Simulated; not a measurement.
# Zn5In6O14: melt and quench

The task, for Zn5In6O14: make an amorphous cell by melting and quenching in short dynamics.

Program: an electronic-structure code. Level of theory: DFT PBE, scalar-relativistic, plane waves, PAW. These are calculated values, not measurements.

## 1. The starting structure

The cell holds 25 atoms (In6O14Zn5): a = 7.045 Å, b = 6.930 Å, c = 6.796 Å, α = 90.74°, β = 91.38°, γ = 91.87°.

6 In, 14 O, 5 Zn were thrown into a skewed cell at random, at 1.00 times a reference volume of the solid, and pushed apart as soft spheres.

As a file:

```cif
data_structure
_symmetry_space_group_name_H-M 'P 1'
_symmetry_Int_Tables_number 1
_cell_length_a 7.0453
_cell_length_b 6.9300
_cell_length_c 6.7959
_cell_angle_alpha 90.739
_cell_angle_beta 91.379
_cell_angle_gamma 91.875
_cell_volume 331.50
loop_
_atom_site_label
_atom_site_type_symbol
_atom_site_fract_x
_atom_site_fract_y
_atom_site_fract_z
_atom_site_occupancy
In1 In 0.62025 0.45904 0.88879 1
In2 In 0.01261 0.28474 0.38404 1
In3 In 0.26355 0.13594 0.68016 1
In4 In 0.82718 0.78323 0.67266 1
In5 In 0.32150 0.54582 0.40678 1
In6 In 0.53323 0.92029 0.43314 1
O1 O 0.89952 0.10685 0.66873 1
O2 O 0.28125 0.28293 0.06780 1
O3 O 0.77888 0.44883 0.55193 1
O4 O 0.57347 0.17205 0.73726 1
O5 O 0.77544 0.74570 0.98984 1
O6 O 0.49148 0.58113 0.13795 1
O7 O 0.15106 0.60608 0.18078 1
O8 O 0.45391 0.93291 0.15127 1
O9 O 0.44329 0.61702 0.70798 1
O10 O 0.07828 0.82073 0.50650 1
O11 O 0.71853 0.11953 0.30019 1
O12 O 0.12441 0.41320 0.63933 1
O13 O 0.38390 0.26550 0.45450 1
O14 O 0.83802 0.26718 0.99253 1
Zn1 Zn 0.04776 0.42112 0.99300 1
Zn2 Zn 0.62778 0.09314 0.03735 1
Zn3 Zn 0.95024 0.66729 0.32250 1
Zn4 Zn 0.18806 0.74101 0.77069 1
Zn5 Zn 0.20519 0.98717 0.18430 1
```

## 2. Dynamics at 3000 K

The cutoff is lowered while the worst contacts of the packing are taken out. One k point, a Fermi-Dirac width of 0.259 eV and a fixed cell.

Contents of input.yaml:

```yaml
crystal:
  lattice:
    - [7.04388, -0.114576, -0.083614]
    - [-0.114576, 6.928956, -0.044966]
    - [-0.083614, -0.044966, 6.795225]
  atoms:
    - { symbol: In, position: [0.6202533885, 0.4590371403, 0.8887868913] }
    - { symbol: In, position: [0.0126105731, 0.2847360529, 0.3840391554] }
    - { symbol: In, position: [0.263550966, 0.1359409549, 0.6801602147] }
    - { symbol: In, position: [0.8271753164, 0.7832333064, 0.6726645495] }
    - { symbol: In, position: [0.3214950691, 0.5458221978, 0.4067810154] }
    - { symbol: In, position: [0.5332253687, 0.9202939247, 0.433137547] }
    - { symbol: O, position: [0.8995233776, 0.1068536457, 0.6687279368] }
    - { symbol: O, position: [0.2812511169, 0.2829334555, 0.0678029942] }
    - { symbol: O, position: [0.7788779774, 0.4488313, 0.55193352] }
    - { symbol: O, position: [0.5734671152, 0.1720543775, 0.7372605573] }
    - { symbol: O, position: [0.7754383598, 0.7456972044, 0.989836749] }
    - { symbol: O, position: [0.4914757252, 0.5811318712, 0.1379514939] }
    - { symbol: O, position: [0.1510640299, 0.6060758271, 0.1807812802] }
    - { symbol: O, position: [0.4539102849, 0.9329119948, 0.1512679686] }
    - { symbol: O, position: [0.4432946685, 0.6170209304, 0.707982303] }
    - { symbol: O, position: [0.0782751016, 0.8207301614, 0.5065030714] }
    - { symbol: O, position: [0.7185275966, 0.1195295025, 0.3001908693] }
    - { symbol: O, position: [0.1244100741, 0.4132019126, 0.6393320949] }
    - { symbol: O, position: [0.3839020933, 0.2655017978, 0.4545025622] }
    - { symbol: O, position: [0.8380233875, 0.2671823539, 0.9925255639] }
    - { symbol: Zn, position: [0.047762277, 0.4211199138, 0.9929999552] }
    - { symbol: Zn, position: [0.6277760867, 0.0931384737, 0.037346494] }
    - { symbol: Zn, position: [0.9502362885, 0.6672882554, 0.3225010218] }
    - { symbol: Zn, position: [0.1880583364, 0.7410053024, 0.7706914946] }
    - { symbol: Zn, position: [0.2051915043, 0.9871711878, 0.1843046713] }
  symmetry: { detect: false }
basis:
  ecutwfc: 320
  xc_grid: 1
kpoints:
  mp_grid: { grid: [1, 1, 1], shift: [0.0, 0.0, 0.0] }
hamiltonian:
  xc: pbe
scf:
  occupations: { method: fermi_dirac, width: 0.2585 }
  lower_state_search: "off"
  convergence: { dr2_threshold: 1.0e-05 }
output:
  forces: true
  stress: true
md:
  timestep: 2.0
  n_steps: 24
  ensemble: nvt_langevin
  friction: 0.03
  temperature: 3000.0
  initial_velocities: maxwell_boltzmann
  seed: 28310
```

On the command line:

```sh
$ dft run input.yaml --threads 2 --pin off --max-ram 5120MiB --backend cpu --events-out ev --progress --plain --runs-dir out
```

The log of the run, cut to the lines that bear on the results:

```text
Warning: basis.ecutwfc = 320 eV is below the records' recommended 420 eV, and the density's cutoff is lower with it unless basis.ecutrho_ratio is high enough to keep the records' density cutoff: compare with a run at a higher cutoff
Warning: scf.convergence.dr2_threshold = 1e-5 eV is looser than this run's default, which is 1e-7 eV or tighter. The error in the forces grows as the threshold's square root, so leave the key out unless less accurate forces are enough
Warning: output.stress: scf.convergence.dr2_threshold = 1e-5 eV is looser than the 2.5e-9 eV advised for a printed stress (1e-10 eV for each atom of the cell: 25). What an SCF threshold leaves in a stress goes as its square root, and in the free energy as the threshold itself, and one [...]
Warning: RAYON_NUM_THREADS=2 ignored (pool sized by the plan → 2); use --threads N
band count auto-derived: 143 (N_el = 222.0; filled up to band 111; 136 by the electrons, moments and atoms)
[...]
Pseudopotentials: kind: paw
Pseudopotential: In, paw, valence charge 13, recommended cutoff 420 eV (normal), In.paw
Pseudopotential: O, paw, valence charge 6, recommended cutoff 420 eV (normal), O.paw
Pseudopotential: Zn, paw, valence charge 12, recommended cutoff 420 eV (normal), Zn.paw
Functional definition: PBE
[...]
Crystal: 25 atoms, lattice volume = 331.500 Å³
Basis set: ecut = 320 eV, 4303 PW (Γ)
Bands: 143, of which v1, the nominal top of the filled ones, is band 111 counted from 1 (110 counted from 0)
Symmetry: 1 space group operations
k-points: 1
[...]
SCF iter   1: F=—  HF=-58097.785054 eV  |F-HF|=—  |Δ(HF+E_count)|=         —  Δρ=1.57e-2  dr2=5.15e-1  ethr=1.77e-3  ⟨swp⟩=6.0  Hψ=622  notcnv=0  defer=1
[...]
md step     0: t =     0.00 fs  T =  2880.0 K  F+E_penalty+E_count = -58097.74213217 eV  E_kin = 9.306720 eV  P_inst = 12.0814 GPa  (8 SCF iters)
[...]
SCF iter   1: F=—  HF=-58097.832106 eV  |F-HF|=—  |Δ(HF+E_count)|=         —  Δρ=9.70e-3  dr2=3.39e-1  ethr=1.53e-4  ⟨swp⟩=2.0  Hψ=650  notcnv=0
[...]
```

## 3. The log goes on: Langevin dynamics at 3000 K from a random packing

The log, continued, cut to the lines that bear on the results:

```text
SCF iter   2: F=—  HF=-58097.800471 eV  |F-HF|=—  |Δ(HF+E_count)|=   3.16e-2  Δρ=3.69e-3  dr2=3.76e-2  ethr=1.53e-4  ⟨swp⟩=3.0  Hψ=248  notcnv=0
[...]
md step     1: t =     2.00 fs  T =  3112.9 K  F+E_penalty+E_count = -58097.79301702 eV  E_kin = 10.059318 eV  P_inst = 12.2852 GPa  (7 SCF iters)
[...]
md step     7: t =    14.00 fs  T =  3452.2 K  F+E_penalty+E_count = -58100.29068493 eV  E_kin = 11.155656 eV  P_inst = 12.6192 GPa  (5 SCF iters)
[...]
md step    13: t =    26.00 fs  T =  2793.0 K  F+E_penalty+E_count = -58100.14067377 eV  E_kin = 9.025467 eV  P_inst = 15.2868 GPa  (5 SCF iters)
[...]
md step    19: t =    38.00 fs  T =  2964.8 K  F+E_penalty+E_count = -58101.74739655 eV  E_kin = 9.580609 eV  P_inst = 12.8523 GPa  (5 SCF iters)
[...]
SCF converged after 7 iterations
Free energy (F): -58102.798932 eV
[...]
E sigma→0 (E₀):  -58102.055162 eV
Entropy (-TS):   -1.487540 eV (-59.502 meV/atom)
Fermi energy:    8.407639 eV
[...]
--- Forces (eV/Å), atoms counted from 1 ---
  atom   1  In    -0.54203915    -0.34284283    -0.49514982
  atom   2  In    -4.35433960    -0.80120411     0.13152551
  atom   3  In     3.09034076     0.30720561     1.69471420
  atom   4  In     2.38729936     0.30252798     1.25234236
  atom   5  In     0.89367674    -1.07963646    -1.99471327
  atom   6  In    -0.72597909     3.27868655    -2.27793291
  atom   7  O     -2.47341407    -0.36983522    -0.36754083
  atom   8  O     -0.70985544     1.90359734    -0.83233866
[...]
--- Stress (GPa, compression-positive) ---
        9.764572      -4.737043       0.240306
       -4.737042      11.373231      -3.270136
        0.240299      -3.270131       4.666867
  P = ⅓ Tr σ = 8.6016 GPa (86.016 kbar)
--- MD trajectory: 24 steps, t = 0.0 → 48.0 fs ---
  final state: T = 3112.5 K   F+E_penalty+E_count = -58102.79893199 eV   E_kin = 10.057955 eV
```

It took 63 s on 2 threads of Intel Xeon at 2.70GHz, shared host; peak memory 0.45 GiB.

## 4. Frames and traces

The trajectory, step by step (energies from step 0); msd is the mean square displacement from the start, the centre of mass held:

```
time (fs)  T (K)  potential energy change (meV/atom)  pressure (GPa)  msd O (Å²)  msd Zn (Å²)  msd In (Å²)
      0.0   2880                                 0.0            12.1       0.000        0.000        0.000
      2.0   3113                                -2.0            12.3       0.002        0.001        0.000
      4.0   3205                                -7.2            12.4       0.007        0.003        0.001
      6.0   3090                               -15.1            12.4       0.016        0.006        0.001
      8.0   3181                               -27.3            12.6       0.028        0.011        0.002
     10.0   3286                               -48.2            12.7       0.041        0.017        0.004
     12.0   3354                               -74.2            12.7       0.056        0.025        0.005
     14.0   3452                              -101.9            12.6       0.073        0.034        0.007
     16.0   3891                              -128.9            12.9       0.094        0.044        0.009
     18.0   3699                              -146.0            12.7       0.117        0.055        0.012
     20.0   3382                              -147.7            12.8       0.142        0.066        0.015
     22.0   3204                              -135.8            13.6       0.168        0.076        0.018
     24.0   2948                              -115.8            14.5       0.195        0.086        0.021
     26.0   2793                               -95.9            15.3       0.221        0.094        0.025
     28.0   2794                               -85.8            16.0       0.246        0.103        0.028
     30.0   2623                               -98.0            15.8       0.269        0.110        0.031
     32.0   3098                              -121.7            15.6       0.292        0.115        0.034
     34.0   3091                              -141.6            14.7       0.317        0.118        0.036
     36.0   3008                              -153.1            13.7       0.340        0.121        0.037
     38.0   2965                              -160.2            12.9       0.359        0.124        0.038
     40.0   2927                              -168.2            12.1       0.374        0.128        0.039
     42.0   2809                              -177.0            11.6       0.385        0.132        0.040
     44.0   3466                              -185.4            12.2       0.391        0.135        0.042
     46.0   3091                              -193.0            11.9       0.400        0.138        0.043
     48.0   3112                              -202.3            11.8       0.407        0.140        0.045
```

time (fs), T (K) and a bar:
```
      0.0       2880 ######
      2.0       3113 ############
      4.0       3205 ##############
      6.0       3090 ###########
      8.0       3181 #############
     10.0       3286 ################
     12.0       3354 #################
     14.0       3452 ####################
     16.0       3891 ##############################
     18.0       3699 #########################
     20.0       3382 ##################
     22.0       3204 ##############
     26.0       2793 ####
     28.0       2794 ####
     30.0       2623 
     32.0       3098 ###########
     34.0       3091 ###########
     36.0       3008 #########
     38.0       2965 ########
     40.0       2927 #######
     42.0       2809 ####
     44.0       3466 ####################
     46.0       3091 ###########
     48.0       3112 ############
```

## 5. Stage at 3000 K

One k point, a Fermi-Dirac width of 0.259 eV and a fixed cell.

Contents of input.yaml:

```yaml
crystal:
  lattice:
    - [7.04388, -0.114576, -0.083614]
    - [-0.114576, 6.928956, -0.044966]
    - [-0.083614, -0.044966, 6.795225]
  atoms:
    - { symbol: In, position: [0.605298916, 0.4535355957, 0.8781290504] }
    - { symbol: In, position: [0.9852458432, 0.2755882507, 0.4488824832] }
    - { symbol: In, position: [0.2387457943, 0.1372086817, 0.6937179543] }
    - { symbol: In, position: [0.8126333093, 0.768612023, 0.683358201] }
    - { symbol: In, position: [0.3297785924, 0.5429944393, 0.4190598709] }
    - { symbol: In, position: [0.5401152467, 0.9091676045, 0.4611528756] }
    - { symbol: O, position: [0.9645461555, 0.1011500561, 0.7240771906] }
    - { symbol: O, position: [0.2993097123, 0.2263104301, 0.987832322] }
    - { symbol: O, position: [0.697341065, 0.4758198366, 0.4641234392] }
    - { symbol: O, position: [0.5283472031, 0.114390372, 0.7540202363] }
    - { symbol: O, position: [0.8235474187, 0.6628875825, 0.9738581637] }
    - { symbol: O, position: [0.4921696454, 0.5143561967, 0.1432483266] }
    - { symbol: O, position: [0.1061629366, 0.6613236749, 0.1294093645] }
    - { symbol: O, position: [0.3821834653, 0.8666702301, 0.1327411442] }
    - { symbol: O, position: [0.4659642121, 0.6972789199, 0.6585917724] }
    - { symbol: O, position: [0.124058575, 0.8345270595, 0.5606031806] }
    - { symbol: O, position: [0.752322581, 0.0737181034, 0.3360815061] }
    - { symbol: O, position: [0.162937488, 0.4743694163, 0.6957031616] }
    - { symbol: O, position: [0.287136885, 0.1805084513, 0.389682668] }
    - { symbol: O, position: [0.8323970331, 0.2978407073, 0.978390817] }
    - { symbol: Zn, position: [0.0902774107, 0.409081995, 0.9973068518] }
    - { symbol: Zn, position: [0.620398878, 0.0908514946, 0.0461639999] }
    - { symbol: Zn, position: [0.9248256593, 0.619402138, 0.301544811] }
    - { symbol: Zn, position: [0.2304916225, 0.7626380131, 0.7866001385] }
    - { symbol: Zn, position: [0.2253437371, 0.0546880327, 0.1668883387] }
  symmetry: { detect: false }
basis:
  ecutwfc: 420
  xc_grid: 1
kpoints:
  mp_grid: { grid: [1, 1, 1], shift: [0.0, 0.0, 0.0] }
hamiltonian:
  xc: pbe
scf:
  occupations: { method: fermi_dirac, width: 0.2585 }
  lower_state_search: "off"
  convergence: { dr2_threshold: 1.0e-05 }
output:
  forces: true
  stress: true
md:
  timestep: 2.0
  n_steps: 186
  ensemble: nvt_langevin
  friction: 0.005
  temperature: 3000.0
  initial_velocities: maxwell_boltzmann
  seed: 28311
```

On the command line:

```sh
$ dft run input.yaml --threads 2 --pin off --max-ram 5120MiB --backend cpu --events-out ev --progress --plain --runs-dir out
```

The log of the run, cut to the lines that bear on the results:

```text
Warning: scf.convergence.dr2_threshold = 1e-5 eV is looser than this run's default, which is 1e-7 eV or tighter. The error in the forces grows as the threshold's square root, so leave the key out unless less accurate forces are enough
Warning: output.stress: scf.convergence.dr2_threshold = 1e-5 eV is looser than the 2.5e-9 eV advised for a printed stress (1e-10 eV for each atom of the cell: 25). What an SCF threshold leaves in a stress goes as its square root, and in the free energy as the threshold itself, and one [...]
Warning: RAYON_NUM_THREADS=2 ignored (pool sized by the plan → 2); use --threads N
band count auto-derived: 143 (N_el = 222.0; filled up to band 111; 136 by the electrons, moments and atoms)
[...]
Pseudopotentials: kind: paw
Pseudopotential: In, paw, valence charge 13, recommended cutoff 420 eV (normal), In.paw
Pseudopotential: O, paw, valence charge 6, recommended cutoff 420 eV (normal), O.paw
Pseudopotential: Zn, paw, valence charge 12, recommended cutoff 420 eV (normal), Zn.paw
Functional definition: PBE
[...]
Crystal: 25 atoms, lattice volume = 331.500 Å³
Basis set: ecut = 420 eV, 6501 PW (Γ)
Bands: 143, of which v1, the nominal top of the filled ones, is band 111 counted from 1 (110 counted from 0)
Symmetry: 1 space group operations
k-points: 1
[...]
SCF iter   1: F=—  HF=-58106.586725 eV  |F-HF|=—  |Δ(HF+E_count)|=         —  Δρ=1.44e-2  dr2=8.07e-1  ethr=1.77e-3  ⟨swp⟩=6.0  Hψ=628  notcnv=0  defer=1
[...]
md step     0: t =     0.00 fs  T =  2880.0 K  F+E_penalty+E_count = -58106.49239689 eV  E_kin = 9.306720 eV  P_inst = 11.5793 GPa  (8 SCF iters)
[...]
md step     5: t =    10.00 fs  T =  2773.3 K  F+E_penalty+E_count = -58106.21278401 eV  E_kin = 8.962034 eV  P_inst = 9.0020 GPa  (5 SCF iters)
[...]
md step    10: t =    20.00 fs  T =  2647.2 K  F+E_penalty+E_count = -58106.06997025 eV  E_kin = 8.554301 eV  P_inst = 9.2917 GPa  (7 SCF iters)
[...]
md step    15: t =    30.00 fs  T =  2652.0 K  F+E_penalty+E_count = -58105.35291314 eV  E_kin = 8.569946 eV  P_inst = 13.5219 GPa  (4 SCF iters)
[...]
md step    20: t =    40.00 fs  T =  2941.0 K  F+E_penalty+E_count = -58106.65612272 eV  E_kin = 9.503776 eV  P_inst = 14.2367 GPa  (7 SCF iters)
md step    21: t =    42.00 fs  T =  2947.3 K  F+E_penalty+E_count = -58106.54261920 eV  E_kin = 9.524093 eV  P_inst = 14.5526 GPa  (5 SCF iters)
```

## 6. More of the same log: Langevin dynamics at 3000 K from the last frame before

The log, continued, cut to the lines that bear on the results:

```text
md step    22: t =    44.00 fs  T =  2846.1 K  F+E_penalty+E_count = -58106.45175836 eV  E_kin = 9.197135 eV  P_inst = 14.6748 GPa  (5 SCF iters)
[...]
md step    46: t =    92.00 fs  T =  3795.5 K  F+E_penalty+E_count = -58109.16797066 eV  E_kin = 12.265138 eV  P_inst = 16.6581 GPa  (5 SCF iters)
[...]
md step    70: t =   140.00 fs  T =  3291.6 K  F+E_penalty+E_count = -58107.13765266 eV  E_kin = 10.636923 eV  P_inst = 16.9887 GPa  (7 SCF iters)
[...]
md step    94: t =   188.00 fs  T =  3662.7 K  F+E_penalty+E_count = -58107.38667105 eV  E_kin = 11.836153 eV  P_inst = 16.6553 GPa  (4 SCF iters)
[...]
md step   118: t =   236.00 fs  T =  3710.5 K  F+E_penalty+E_count = -58106.10681484 eV  E_kin = 11.990328 eV  P_inst = 16.4568 GPa  (6 SCF iters)
md step   119: t =   238.00 fs  T =  3457.3 K  F+E_penalty+E_count = -58105.61545976 eV  E_kin = 11.172107 eV  P_inst = 17.4690 GPa  (6 SCF iters)
md step   120: t =   240.00 fs  T =  3371.2 K  F+E_penalty+E_count = -58105.26705339 eV  E_kin = 10.893934 eV  P_inst = 18.2888 GPa  (9 SCF iters)
```

## 7. More of the same log: Langevin dynamics at 3000 K from the last frame before

The log, continued, cut to the lines that bear on the results:

```text
md step   121: t =   242.00 fs  T =  3320.7 K  F+E_penalty+E_count = -58105.23866408 eV  E_kin = 10.730817 eV  P_inst = 18.6034 GPa  (6 SCF iters)
[...]
md step   137: t =   274.00 fs  T =  4089.3 K  F+E_penalty+E_count = -58108.52510409 eV  E_kin = 13.214526 eV  P_inst = 12.3291 GPa  (5 SCF iters)
[...]
md step   153: t =   306.00 fs  T =  3834.9 K  F+E_penalty+E_count = -58107.66558861 eV  E_kin = 12.392394 eV  P_inst = 13.0189 GPa  (5 SCF iters)
[...]
md step   169: t =   338.00 fs  T =  4362.8 K  F+E_penalty+E_count = -58108.40058067 eV  E_kin = 14.098522 eV  P_inst = 13.2265 GPa  (6 SCF iters)
[...]
md step   185: t =   370.00 fs  T =  3688.7 K  F+E_penalty+E_count = -58107.41235193 eV  E_kin = 11.920050 eV  P_inst = 8.7940 GPa  (6 SCF iters)
[...]
SCF converged after 9 iterations
Free energy (F): -58107.420100 eV
[...]
E sigma→0 (E₀):  -58106.760899 eV
Entropy (-TS):   -1.318403 eV (-52.736 meV/atom)
Fermi energy:    8.699681 eV
[...]
--- Forces (eV/Å), atoms counted from 1 ---
  atom   1  In    -0.92340440     1.69450663     0.88637265
  atom   2  In    -0.98677651     1.44354047     2.54776378
  atom   3  In     0.15566837     2.00738275     0.11690247
  atom   4  In     0.73990180    -1.05219743    -4.37379872
  atom   5  In     2.52395601     0.58178424     3.29900412
  atom   6  In    -1.57483949    -1.12179245    -2.62177029
  atom   7  O      4.47965802    -1.05973025     0.01862147
  atom   8  O      1.24694174    -0.85479461     0.55456791
[...]
--- Stress (GPa, compression-positive) ---
        1.063255       2.817484       1.738409
        2.817489       9.407885       1.061926
        1.738409       1.061921       6.438381
  P = ⅓ Tr σ = 5.6365 GPa (56.365 kbar)
--- MD trajectory: 186 steps, t = 0.0 → 372.0 fs ---
  final state: T = 3606.2 K   F+E_penalty+E_count = -58107.42010031 eV   E_kin = 11.653400 eV
```

It took 9.8 min on 2 threads of Intel Xeon at 2.70GHz, shared host; peak memory 0.52 GiB.

[end of part 1 of 2]
